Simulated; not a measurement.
# Ga2PN (ordered alloy on rocksalt lattice): Wannier functions and tight-binding models

Aim: build maximally localised Wannier functions for Ga2PN (ordered alloy on rocksalt lattice) from several sets of trial orbitals, and check spreads and centres, and how well the models interpolate the bands. The runs, in order: PBE, anion s p, 6×6×4; PBE, anion s p, 4×4×2; PBE, anion s p, 8×8×6; PBE, anion p, 6×6×4; PBE, all s p, disentangled, 6×6×4; PBE, cation s and anion p, disentangled, 6×6×4; r2SCAN, anion s p, 6×6×4; r2SCAN, anion p, 6×6×4; r2SCAN, all s p, disentangled, 6×6×4 (level, trial orbitals, Wannier mesh).

Method: plane waves, PAW.

## 1. The starting structure

Symmetry: P4/mmm, No. 123, tetragonal system. The conventional cell has a = 3.352 Å, b = 3.352 Å, c = 4.733 Å, α = 90.00°, β = 90.00°, γ = 90.00°. N (site symmetry 4/mmm) is surrounded by 6 Ga at 2.37 Å. Ga (site symmetry 4/mmm) is surrounded by 2 N at 2.37 Å and 4 P at 2.37 Å. P (site symmetry 4/mmm) has 6 Ga at 2.37 Å as nearest neighbours. Ga (site symmetry 4/mmm) has 2 P at 2.37 Å and 4 N at 2.37 Å as nearest neighbours.

Coordinates:

```cif
data_structure
_symmetry_space_group_name_H-M 'P4/mmm'
_symmetry_Int_Tables_number 123
_cell_length_a 3.3521
_cell_length_b 3.3521
_cell_length_c 4.7327
_cell_angle_alpha 90.000
_cell_angle_beta 90.000
_cell_angle_gamma 90.000
_cell_volume 53.18
loop_
_atom_site_label
_atom_site_type_symbol
_atom_site_symmetry_multiplicity
_atom_site_Wyckoff_symbol
_atom_site_fract_x
_atom_site_fract_y
_atom_site_fract_z
_atom_site_occupancy
N1 N 1 a 0.00000 0.00000 0.00000 1
Ga1 Ga 1 b 0.00000 0.00000 0.50000 1
P1 P 1 d 0.50000 0.50000 0.50000 1
Ga2 Ga 1 c 0.50000 0.50000 0.00000 1
```

Cell and atoms come from an earlier r2SCAN relaxation.

## 2. PBE, anion s p, 6×6×4

The input, input.yaml:

```yaml
crystal:
  lattice:
    - [3.3520943039, 0.0, 0.0]
    - [0.0, 3.3520943039, 0.0]
    - [0.0, 0.0, 4.7326784203]
  atoms:
    - { symbol: "N", position: [0.0, 0.0, 0.0] }
    - { symbol: Ga, position: [0.0, 0.0, 0.5] }
    - { symbol: P, position: [0.5, 0.5, 0.5] }
    - { symbol: Ga, position: [0.5, 0.5, 0.0] }
kpoints:
  mp_grid: { grid: [6, 6, 4] }
  band_path:
    path:
      - [[0.0, 0.0, 0.0], [-3.486142767275e-53, 0.5, 0.0], [0.5, 0.5, 0.0], [0.0, 0.0, 0.0], [0.0, 0.0, 0.5], [-3.486142767275e-53, 0.5, 0.5], [0.5, 0.5, 0.5], [0.0, 0.0, 0.5]]
      - [[-3.486142767275e-53, 0.5, 0.0], [-3.486142767275e-53, 0.5, 0.5]]
      - [[0.5, 0.5, 0.0], [0.5, 0.5, 0.5]]
    npoints: 10
hamiltonian:
  xc: pbe
scf:
  occupations: { method: fermi_dirac, width: 0.02 }
  n_extra_bands: 6
output:
  forces: false
  stress: false
  eigenvalues: true
  wannier:
    kmesh: [6, 6, 4]
    projections:
      - { species: "N", l: s, shell: 2 }
      - { species: "N", l: p, shell: 2 }
      - { species: P, l: s, shell: 3 }
      - { species: P, l: p, shell: 3 }
    minimise: true
    write_hr: true
    conv_tol: 1.0e-08
    max_iter: 3000
```

The run is started by

```sh
dft run input.yaml --threads 4 --pin off --max-ram 3686MiB --backend cpu --events-out ev --progress --plain --runs-dir out
```

The log of the run:

```text
Warning: RAYON_NUM_THREADS=4 ignored (pool sized by the plan → 4); use --threads N
scf.n_extra_bands = 6 over 18 filled bands (N_el = 36.0): the run solves 24 bands
Engine: dft, aarch64-unknown-linux-gnu
Pseudopotentials: kind: paw
Pseudopotential: N, paw, valence charge 5, recommended cutoff 420 eV (normal), N.paw
Pseudopotential: Ga, paw, valence charge 13, recommended cutoff 420 eV (normal), Ga.paw
Pseudopotential: P, paw, valence charge 5, recommended cutoff 420 eV (normal), P.paw
Functional definition: PBE
  parameter kappa = 0.804
  parameter beta = 0.06672455060314922
  exchange = pbe_x(kappa = kappa, mu = beta*pi^2/3)
  correlation = pbe_c(beta = beta)
Crystal: 4 atoms, lattice volume = 53.179 Å³
Basis set: ecut = 420 eV, 1055 PW (Γ)
Bands: 24, of which v1, the nominal top of the filled ones, is band 18 counted from 1 (17 counted from 0)
Symmetry: 16 space group operations
Space group: P4/mmm (ITA 123), of the structure as read, at distance tolerance 3.8e-5 Å
k-points: 30 of 144
Non-local potential: N, projectors of the file, l = 0: 2, l = 1: 2, l = 2: 1
Non-local potential: Ga, projectors of the file, l = 0: 2, l = 1: 2, l = 2: 3, l = 3: 1
Non-local potential: P, projectors of the file, l = 0: 2, l = 1: 2, l = 2: 2
PAW form: soft (Blöchl's): semilocal exchange-correlation on the pseudo side does not see the compensation charge
PAW one-centre angular grid: N, 110 points (default); XC on 64 Gauss nodes
PAW one-centre angular grid: Ga, 590 points (default); XC on 64 Gauss nodes
PAW one-centre angular grid: P, 110 points (default); XC on 64 Gauss nodes
Initial density: superposition of atomic densities (neutral atoms: chi_scale 0, normalization atom), corrected by the library's trained network
Initial wavefunctions: pseudopotential atomic-orbital guess
Functional: x = pbe(κ = 0.804, μ = 0.2195149727645171), c = pbe(β = 0.06672455060314922)
SCF iter   1: F=—  HF=-8704.209788 eV  |F-HF|=—  |Δ(HF+E_count)|=         —  Δρ=3.87e-3  dr2=7.87e-3  ethr=1.77e-3  ⟨swp⟩=6.4  Hψ=3529  notcnv=0
preconditioner: auto → none  [insulator: Δε(μ)=0.084 eV  Ē_g=15.697 eV  σ=0.020 eV  W_gap=0.63  n_scr=14 (ndim 8)  ℏωp=30.6 eV  f_vac=0.000  D(μ)=1.59/eV (n_scr^D=14)  ε∞_Penn≈4.8]
SCF iter   2: F=—  HF=-8704.207789 eV  |F-HF|=—  |Δ(HF+E_count)|=   2.00e-3  Δρ=1.78e-3  dr2=9.85e-4  ethr=2.19e-5  ⟨swp⟩=2.7  Hψ=1298  notcnv=0  defer=40
SCF iter   3: F=—  HF=-8704.207668 eV  |F-HF|=—  |Δ(HF+E_count)|=   1.21e-4  Δρ=2.13e-4  dr2=1.59e-5  ethr=2.74e-6  ⟨swp⟩=2.0  Hψ=1203  notcnv=0  defer=40
SCF iter   4: F=—  HF=-8704.207663 eV  |F-HF|=—  |Δ(HF+E_count)|=   5.03e-6  Δρ=1.85e-4  dr2=9.54e-6  ethr=4.43e-8  ⟨swp⟩=2.0  Hψ=1225  notcnv=0  defer=40
SCF iter   5: F=—  HF=-8704.207659 eV  |F-HF|=—  |Δ(HF+E_count)|=   4.31e-6  Δρ=3.02e-5  dr2=1.87e-7  ethr=2.65e-8  ⟨swp⟩=2.0  Hψ=1183  notcnv=0  defer=40
SCF iter   6: F=-8704.207659 eV  HF=-8704.207659 eV  |F-HF|=1.61e-9  |Δ(HF+E_count)|=   3.20e-8  Δρ=5.25e-6  dr2=7.72e-9  ethr=2.78e-10  ⟨swp⟩=7.1  Hψ=2883  notcnv=0
SCF 1 converged in 6 iterations: F = -8704.207659 eV  dr2 = 7.72e-9
NSCF: frozen V_eff on 93 k-points
NSCF: frozen V_eff on 34 k-points
the Wannier pass solved 34 of the 144 points of its mesh, and has the states at the others by symmetry: states obtained by the crystal's operations at points that were solved too leave a residual of 2.50e-13 eV (read by the count's bands and the next), within 6.67e-6 eV
NSCF: frozen V_eff on 34 k-points
the Wannier pass solved 34 of the 144 points of its mesh, and has the states at the others by symmetry: states obtained by the crystal's operations at points that were solved too leave a residual of 2.29e-13 eV (read by the count's bands and the next), within 6.67e-6 eV
SCF converged after 6 iterations
Free energy (F): -8704.207659 eV
Harris-Foulkes:  -8704.207659 eV  (|F-HF|=1.61e-9)
Internal energy: -8704.205495 eV  (E = F + TS)
E sigma→0 (E₀):  -8704.206577 eV
Entropy (-TS):   -0.002164 eV (-0.541 meV/atom)
Fermi energy:    10.731556 eV
--- Per-component energies (eV) ---
  E_band       = 2.418634
  E_kinetic    = 430.312412
  E_local      = -3740.731315  (includes V_loc(G=0)·N_el)
  E_nonlocal   = 933.218462
  E_hartree    = 1743.626512
  E_xc         = -259.675413
  E_vxc        = -253.256369  (∫ρ·V_xc dr)
  E_paw        = -4677.132986  (= ΣΔE_a)
  E_vpaw       = -854.381752  (= ΣTr[D̂ρ^β])
  E_aug_tail   = -0.000016  (compensation charges beyond the density's cutoff)
  E_ewald      = -3133.823150
  E_smearing   = -0.002164  (= −TS)
  E_closure    = -0.000000  (closes the sum)
  Σ components = -8704.207659   (vs F -8704.207659, Δ=0.00e0)
--- Band table (eV; the first three rows and the last of 30) ---
  k-point 0: bands = ["-4.5424", "-4.2102", "-4.0812", "-4.0502", "-3.9223", "-3.9223", "-3.9160", "-3.8306", "-3.7767", "-3.7767", "-3.7404", "-0.1289", "4.3521", "7.9302", "7.9302", "8.1150", "10.4544", "10.4662", "10.4662", "12.8667", "14.7686", "19.7633", "19.7633", "20.4009"]
  k-point 1: bands = ["-4.4311", "-4.0784", "-4.0521", "-4.0491", "-3.9089", "-3.9089", "-3.8331", "-3.8147", "-3.7946", "-3.7946", "-3.7414", "-1.1471", "5.0443", "8.2396", "8.2396", "8.9316", "9.6923", "10.0233", "10.0233", "14.3506", "14.9472", "17.9600", "19.0616", "19.0616"]
  k-point 2: bands = ["-4.2874", "-4.1422", "-4.0756", "-4.0480", "-3.8891", "-3.8891", "-3.8356", "-3.8188", "-3.8188", "-3.7425", "-3.0547", "-2.4376", "5.5358", "8.5379", "8.9528", "8.9528", "9.1809", "9.1809", "11.7104", "13.4819", "15.1677", "17.9568", "18.7076", "18.7970"]
  k-point 29: bands = ["-4.4484", "-4.1935", "-3.9555", "-3.9324", "-3.9324", "-3.9067", "-3.8851", "-3.8593", "-3.8593", "-3.7003", "-1.0894", "1.4146", "4.9876", "4.9876", "5.3116", "5.3438", "6.5772", "6.5772", "12.3794", "15.7782", "16.7789", "16.8335", "16.8335", "16.8559"]
Wannier search: line search 1 of at most 3000: gauge-dependent spread (as the search counts it) 4.5135284 Å², largest recent change 6.1e-1 Å² and fall left 3.7e-3 Å² against conv_tol 1.0e-8 Å², 0 stops escaped
```

Run time: 2.9 s. Hardware: 4 threads of Arm Neoverse V2, shared host; peak memory 0.36 GiB.

wannier.win, as written (k points left out):

```
! dft wannier90 interface
! projections by site (counted from 0) and shell: 0 2S, 0 2P, 2 3S, 2 3P
! states of the run's bands (counted from 1): combinations of 1-19
! their least projectability: 0.5710
num_bands = 8
num_wann  = 8
num_iter  = 2000
conv_tol = 1e-8
conv_window = 5
guiding_centres = true
write_hr = true

begin unit_cell_cart
Ang
  3.3520943039  0.0  0.0
  0.0  3.3520943039  0.0
  0.0  0.0  4.7326784203
end unit_cell_cart

begin atoms_frac
N  0.0  0.0  0.0
Ga  0.0  0.0  0.5
P  0.5  0.5  0.5
Ga  0.5  0.5  0.0
end atoms_frac

mp_grid = 6 6 4
```

wannier.win names the bands that the functions span: combinations of 1-19 (counted from 1; 18 are filled by count, though the bands overlap). Combinations are drawn from entangled bands, so such a model needn't follow any one band.

The head of wannier.spreads.toml:

```toml
omega_i_ang2 = 14.78540714242024
omega_d_ang2 = 0.00525397648288669
omega_od_ang2 = 2.692011703744679
omega_total_ang2 = 17.482672822647807
least_projectability = 0.5709674089725469
b_vectors_match_mmn = true
n_iter = 74
converged = true
rejected_fitted_steps = 1
```

The functions (centres in Å, on-site energies from the highest level of the last filled band):

```csv
n,x,y,z,spread (Å²),on-site (eV),nearest atoms,distance (Å)
1,0.405,-0.080,-0.077,1.917,-5.790,N1,0.42
2,-0.069,-0.069,0.396,2.069,-5.512,N1,0.41
3,-0.252,-0.252,-0.233,1.947,-5.962,N1,0.43
4,-0.080,0.405,-0.077,1.917,-5.791,N1,0.42
5,1.423,1.423,1.854,2.376,-6.547,P3,0.63
6,1.450,1.450,2.904,2.376,-6.528,P3,0.63
7,2.261,1.588,2.355,2.440,-6.205,P3,0.59
8,1.588,2.260,2.355,2.440,-6.205,P3,0.59
```

The largest hoppings ⟨m, 0|H|n, R⟩, one of each Hermitian pair (signs follow the phases of the functions):

```csv
m,n,R,distance (Å),t (eV)
3,4,0 0 0,0.70,2.501
1,3,0 0 0,0.70,2.501
2,3,0 0 0,0.68,2.467
1,4,0 0 0,0.69,-2.411
2,4,0 0 0,0.67,-2.340
1,2,0 0 0,0.67,-2.340
5,6,0 0 0,1.05,-1.851
5,7,0 0 0,0.99,-1.740
5,8,0 0 0,0.99,-1.740
6,7,0 0 0,0.99,-1.727
6,8,0 0 0,0.99,-1.727
7,8,0 0 0,0.95,-1.587
8,5,0 1 0,2.57,-0.944
7,5,1 0 0,2.57,-0.944
```

Interpolated bands at the corners of the path, eV from the highest level of the last filled band:

```csv
point,e1,e2,e3,e4,e5,e6,e7,e8
Γ,-15.44,-11.41,-6.87,-3.29,-3.29,-0.77,-0.75,-0.75
X,-13.53,-12.22,-7.78,-5.25,-4.47,-3.69,-1.14,-0.33
M,-12.30,-9.95,-7.05,-7.05,-3.66,-3.13,-3.13,-2.91
Γ,-15.44,-11.41,-6.87,-3.29,-3.29,-0.77,-0.75,-0.75
Z,-14.28,-13.66,-5.69,-2.68,-2.27,-2.27,-2.04,-2.04
R,-13.44,-12.02,-9.02,-8.21,-0.93,-0.77,-0.43,0.00
A,-12.32,-9.81,-6.23,-6.23,-5.91,-4.64,-4.64,-1.27
Z,-14.28,-13.66,-5.69,-2.68,-2.27,-2.27,-2.04,-2.04
X,-13.53,-12.22,-7.78,-5.25,-4.47,-3.69,-1.14,-0.33
R,-13.44,-12.02,-9.02,-8.21,-0.93,-0.77,-0.43,0.00
M,-12.30,-9.95,-7.05,-7.05,-3.66,-3.13,-3.13,-2.91
A,-12.32,-9.81,-6.23,-6.23,-5.91,-4.64,-4.64,-1.27
```

Along the path each interpolated band stays within 0.17, 0.06, 0.32, 0.65, 0.44, 0.38, 0.20, 2.60 eV of the nearest computed level, from the lowest band up.

Misses of an eV or more mean that the model does not follow those bands.

## 3. PBE, anion s p, 4×4×2

Edit input.yaml of step 2 so:

```diff
@@ -28,3 +28,3 @@
   wannier:
-    kmesh: [6, 6, 4]
+    kmesh: [4, 4, 2]
     projections:
@@ -38 +38,5 @@
     max_iter: 3000
+  write_density: true
+  write_potential: true
+  elf: true
+  volumetric_format: npy
```

The run is started by

```sh
dft run input.yaml --threads 4 --pin off --max-ram 3686MiB --backend cpu --events-out ev --progress --plain --runs-dir out
```

The log of the run, shortened:

```text
Warning: RAYON_NUM_THREADS=4 ignored (pool sized by the plan → 4); use --threads N
scf.n_extra_bands = 6 over 18 filled bands (N_el = 36.0): the run solves 24 bands
[...]
[... 4 set-up lines as earlier in the session ...]
[...]
SCF converged after 6 iterations
Free energy (F): -8704.207659 eV
[...]
E sigma→0 (E₀):  -8704.206577 eV
Entropy (-TS):   -0.002164 eV (-0.541 meV/atom)
Fermi energy:    10.731556 eV
[...]
--- Band table (eV; the first three rows and the last of 30) ---
[... band rows left out ...]
[...]
Wannier search: line search 1 of at most 3000: gauge-dependent spread (as the search counts it) 4.0555569 Å², largest recent change 3.7e-1 Å² and fall left 4.0e-3 Å² against conv_tol 1.0e-8 Å², 0 stops escaped
```

It took 1.9 s on 4 threads of Arm Neoverse V2, shared host; peak memory 0.34 GiB.

wannier.win names the bands that the functions span: combinations of 1-19 (counted from 1; 18 are filled by count, though the bands overlap). Combinations are drawn from entangled bands, so such a model needn't follow any one band.

The head of wannier.spreads.toml:

```toml
omega_i_ang2 = 11.676054792154801
omega_d_ang2 = 0.005723739076473031
omega_od_ang2 = 2.493000160756533
omega_total_ang2 = 14.174778691987807
least_projectability = 0.5964533477921934
b_vectors_match_mmn = true
n_iter = 99
converged = true
rejected_fitted_steps = 1
```

The functions (centres in Å, on-site energies from the highest level of the last filled band):

```csv
n,x,y,z,spread (Å²),on-site (eV),nearest atoms,distance (Å)
1,-0.284,-0.285,-0.188,1.573,-6.190,N1,0.44
2,-0.036,-0.036,0.396,1.495,-4.986,N1,0.40
3,0.419,-0.090,-0.088,1.614,-5.908,N1,0.44
4,-0.090,0.419,-0.088,1.614,-5.909,N1,0.44
5,1.550,2.272,2.489,1.972,-6.383,P3,0.62
6,1.631,1.631,1.747,2.001,-5.934,P3,0.62
7,2.272,1.550,2.489,1.972,-6.383,P3,0.62
8,1.267,1.267,2.635,1.934,-6.718,P3,0.64
```

Along the path each interpolated band stays within 0.12, 0.10, 0.32, 0.63, 0.38, 0.50, 0.28, 2.60 eV of the nearest computed level, from the lowest band up.

Misses of an eV or more mean that the model does not follow those bands.

## 4. PBE, anion s p, 8×8×6

Edit input.yaml of step 3 so:

```diff
@@ -28,3 +28,3 @@
   wannier:
-    kmesh: [4, 4, 2]
+    kmesh: [8, 8, 6]
     projections:
@@ -38,5 +38 @@
     max_iter: 3000
-  write_density: true
-  write_potential: true
-  elf: true
-  volumetric_format: npy
```

The run is started by

```sh
dft run input.yaml --threads 4 --pin off --max-ram 3686MiB --backend cpu --events-out ev --progress --plain --runs-dir out
```

The log of the run, shortened:

```text
Warning: RAYON_NUM_THREADS=4 ignored (pool sized by the plan → 4); use --threads N
scf.n_extra_bands = 6 over 18 filled bands (N_el = 36.0): the run solves 24 bands
[...]
[... 4 set-up lines as earlier in the session ...]
[...]
SCF converged after 6 iterations
Free energy (F): -8704.207659 eV
[...]
E sigma→0 (E₀):  -8704.206577 eV
Entropy (-TS):   -0.002164 eV (-0.541 meV/atom)
Fermi energy:    10.731556 eV
[...]
--- Band table (eV; the first three rows and the last of 30) ---
[... band rows left out ...]
[...]
Wannier search: line search 1 of at most 3000: gauge-dependent spread (as the search counts it) 4.6239405 Å², largest recent change 7.3e-1 Å² and fall left 2.4e-3 Å² against conv_tol 1.0e-8 Å², 0 stops escaped
```

Wall time 4.9 s (4 threads of Arm Neoverse V2, shared host); peak memory 0.49 GiB.

wannier.win names the bands that the functions span: combinations of 1-19 (counted from 1; 18 are filled by count, though the bands overlap). Combinations are drawn from entangled bands, so such a model needn't follow any one band.

The head of wannier.spreads.toml:

```toml
omega_i_ang2 = 16.596695432778347
omega_d_ang2 = 0.004944570819403608
omega_od_ang2 = 2.708030135543127
omega_total_ang2 = 19.309670139140877
least_projectability = 0.5644646419737073
b_vectors_match_mmn = true
n_iter = 67
converged = true
rejected_fitted_steps = 1
```

The functions (centres in Å, on-site energies from the highest level of the last filled band):

```csv
n,x,y,z,spread (Å²),on-site (eV),nearest atoms,distance (Å)
1,0.076,-0.399,-0.072,2.169,-5.776,N1,0.41
2,0.081,0.081,0.393,2.304,-5.648,N1,0.41
3,-0.399,0.076,-0.072,2.169,-5.776,N1,0.41
4,0.239,0.239,-0.246,2.211,-5.892,N1,0.42
5,1.455,1.455,2.904,2.554,-6.518,P3,0.62
6,1.416,1.416,1.867,2.564,-6.524,P3,0.62
7,2.255,1.588,2.348,2.669,-6.214,P3,0.59
8,1.588,2.255,2.348,2.669,-6.214,P3,0.59
```

Along the path each interpolated band stays within 0.33, 0.10, 0.34, 0.74, 0.41, 0.51, 0.14, 2.69 eV of the nearest computed level, from the lowest band up.

Misses of an eV or more mean that the model does not follow those bands.

## 5. PBE, anion p, 6×6×4

Edit input.yaml of step 4 so:

```diff
@@ -28,8 +28,4 @@
   wannier:
-    kmesh: [8, 8, 6]
-    projections:
-      - { species: "N", l: s, shell: 2 }
-      - { species: "N", l: p, shell: 2 }
-      - { species: P, l: s, shell: 3 }
-      - { species: P, l: p, shell: 3 }
+    kmesh: [6, 6, 4]
+    projections: [{ species: "N", l: p, shell: 2 }, { species: P, l: p, shell: 3 }]
     minimise: true
@@ -38 +34,5 @@
     max_iter: 3000
+  write_density: true
+  write_potential: true
+  elf: true
+  volumetric_format: npy
```

The run is started by

```sh
dft run input.yaml --threads 4 --pin off --max-ram 3686MiB --backend cpu --events-out ev --progress --plain --runs-dir out
```

The log of the run, shortened:

```text
Warning: RAYON_NUM_THREADS=4 ignored (pool sized by the plan → 4); use --threads N
scf.n_extra_bands = 6 over 18 filled bands (N_el = 36.0): the run solves 24 bands
[...]
[... 4 set-up lines as earlier in the session ...]
[...]
SCF converged after 6 iterations
Free energy (F): -8704.207659 eV
[...]
E sigma→0 (E₀):  -8704.206577 eV
Entropy (-TS):   -0.002164 eV (-0.541 meV/atom)
Fermi energy:    10.731556 eV
[...]
--- Band table (eV; the first three rows and the last of 30) ---
[... band rows left out ...]
[...]
Wannier search: line search 1 of at most 3000: gauge-dependent spread (as the search counts it) 0.5807343 Å², largest recent change 1.5e-1 Å² and fall left 1.9e-4 Å² against conv_tol 1.0e-8 Å², 0 stops escaped
```

It took 2.6 s on 4 threads of Arm Neoverse V2, shared host; peak memory 0.36 GiB.

wannier.win, as written (k points left out):

```
! dft wannier90 interface
! projections by site (counted from 0) and shell: 0 2P, 2 3P
! states of the run's bands (counted from 1): combinations of 13-19
! their least projectability: 0.5214
num_bands = 6
num_wann  = 6
num_iter  = 2000
conv_tol = 1e-8
conv_window = 5
guiding_centres = true
write_hr = true

begin unit_cell_cart
Ang
  3.3520943039  0.0  0.0
  0.0  3.3520943039  0.0
  0.0  0.0  4.7326784203
end unit_cell_cart

begin atoms_frac
N  0.0  0.0  0.0
Ga  0.0  0.0  0.5
P  0.5  0.5  0.5
Ga  0.5  0.5  0.0
end atoms_frac

mp_grid = 6 6 4
```

wannier.win names the bands that the functions span: combinations of 13-19 (counted from 1; 18 are filled by count, though the bands overlap). Combinations are drawn from entangled bands, so such a model needn't follow any one band.

The head of wannier.spreads.toml:

```toml
omega_i_ang2 = 16.022028250488262
omega_d_ang2 = 0.00000000000000000000000000007884537616440026
omega_od_ang2 = 0.5803699746818451
omega_total_ang2 = 16.602398225170106
least_projectability = 0.5214424154932574
b_vectors_match_mmn = true
n_iter = 8
converged = true
rejected_fitted_steps = 0
```

The functions (centres in Å, on-site energies from the highest level of the last filled band):

```csv
n,x,y,z,spread (Å²),on-site (eV),nearest atoms,distance (Å)
1,0.000,0.000,0.000,2.586,-3.066,N1,0.00
2,0.000,0.000,0.000,2.339,-3.249,N1,0.00
3,0.000,0.000,0.000,2.339,-3.249,N1,0.00
4,1.676,1.676,2.366,2.969,-4.619,P3,0.00
5,1.676,1.676,2.366,3.185,-4.457,P3,0.00
6,1.676,1.676,2.366,3.185,-4.457,P3,0.00
```

The largest hoppings ⟨m, 0|H|n, R⟩, one of each Hermitian pair (signs follow the phases of the functions):

```csv
m,n,R,distance (Å),t (eV)
6,6,0 1 0,3.35,1.339
5,5,1 0 0,3.35,1.339
3,3,0 1 0,3.35,0.790
2,2,1 0 0,3.35,0.790
3,4,0 0 0,3.35,0.495
4,3,1 1 1,3.35,0.495
4,2,1 0 0,3.35,-0.495
4,2,0 1 1,3.35,-0.495
```

Interpolated bands at the corners of the path, eV from the highest level of the last filled band:

```csv
point,e1,e2,e3,e4,e5,e6
Γ,-6.87,-3.29,-3.29,-0.77,-0.75,-0.75
X,-7.78,-5.08,-4.47,-3.69,-1.14,-0.33
M,-7.05,-7.05,-3.66,-3.13,-3.13,-2.91
Γ,-6.87,-3.29,-3.29,-0.77,-0.75,-0.75
Z,-5.68,-2.66,-2.27,-2.27,-2.04,-2.04
R,-9.02,-8.21,-0.93,-0.77,-0.43,0.00
A,-6.23,-6.23,-5.91,-4.64,-4.64,-1.27
Z,-5.68,-2.66,-2.27,-2.27,-2.04,-2.04
X,-7.78,-5.08,-4.47,-3.69,-1.14,-0.33
R,-9.02,-8.21,-0.93,-0.77,-0.43,0.00
M,-7.05,-7.05,-3.66,-3.13,-3.13,-2.91
A,-6.23,-6.23,-5.91,-4.64,-4.64,-1.27
```

Along the path each interpolated band stays within 0.32, 0.61, 0.29, 0.65, 0.20, 2.60 eV of the nearest computed level, from the lowest band up.

Misses of an eV or more mean that the model does not follow those bands.

[end of part 1 of 3]
